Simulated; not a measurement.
# HBr: the cost of one run

Method: DFT PBEsol, scalar-relativistic, plane waves, PAW.

## 1. The starting structure

Symmetry: P1, No. 1, triclinic system. Conventional cell: a = 3.354 Å, b = 4.373 Å, c = 4.573 Å, α = 81.92°, β = 68.49°, γ = 67.45°. Around H (site symmetry 1) lie 2 Br at 1.64 to 1.72 Å. Br (site symmetry 1) has 2 H at 1.64 to 1.72 Å as nearest neighbours.

Cell or atoms stand a little off a more symmetric structure (I4/mmm at a tolerance of 0.3 Å), so results at this geometry aren't those of that ideal crystal.

Structure file:

```cif
data_structure
_symmetry_space_group_name_H-M 'P 1'
_symmetry_Int_Tables_number 1
_cell_length_a 3.3538
_cell_length_b 4.3731
_cell_length_c 4.5730
_cell_angle_alpha 81.917
_cell_angle_beta 68.488
_cell_angle_gamma 67.452
_cell_volume 57.63
loop_
_atom_site_label
_atom_site_type_symbol
_atom_site_fract_x
_atom_site_fract_y
_atom_site_fract_z
_atom_site_occupancy
H1 H 0.98347 0.00126 0.00347 1
Br1 Br 0.49296 0.99728 0.01125 1
```

The structure comes from the Materials Project (structure only).

## 2. One atom moved

The change: atom 2 (Br) moved by 0.05 Å.

Contents of input.yaml:

```yaml
crystal:
  lattice:
    - [3.353776, 0.0, 0.0]
    - [1.676888, 4.038815, 0.0]
    - [1.676888, 0.0, 4.2544]
  atoms:
    - { symbol: H, position: [0.983473, 0.001257, 0.003471] }
    - { symbol: Br, position: [0.4914514762, 0.998130211, 0.0017602994] }
basis:
  ecutwfc: 420
kpoints:
  mp_grid: { grid: [10, 10, 10] }
hamiltonian:
  xc: pbesol
scf:
  occupations: { method: gaussian, width: 0.02 }
output:
  forces: true
  stress: true
  eigenvalues: true
  populations: true
```

**Question.** How long does this run take on 1 thread of an Arm CPU, shared host, and how much memory does it need?

About 34 s, with a peak of 0.56 GiB.
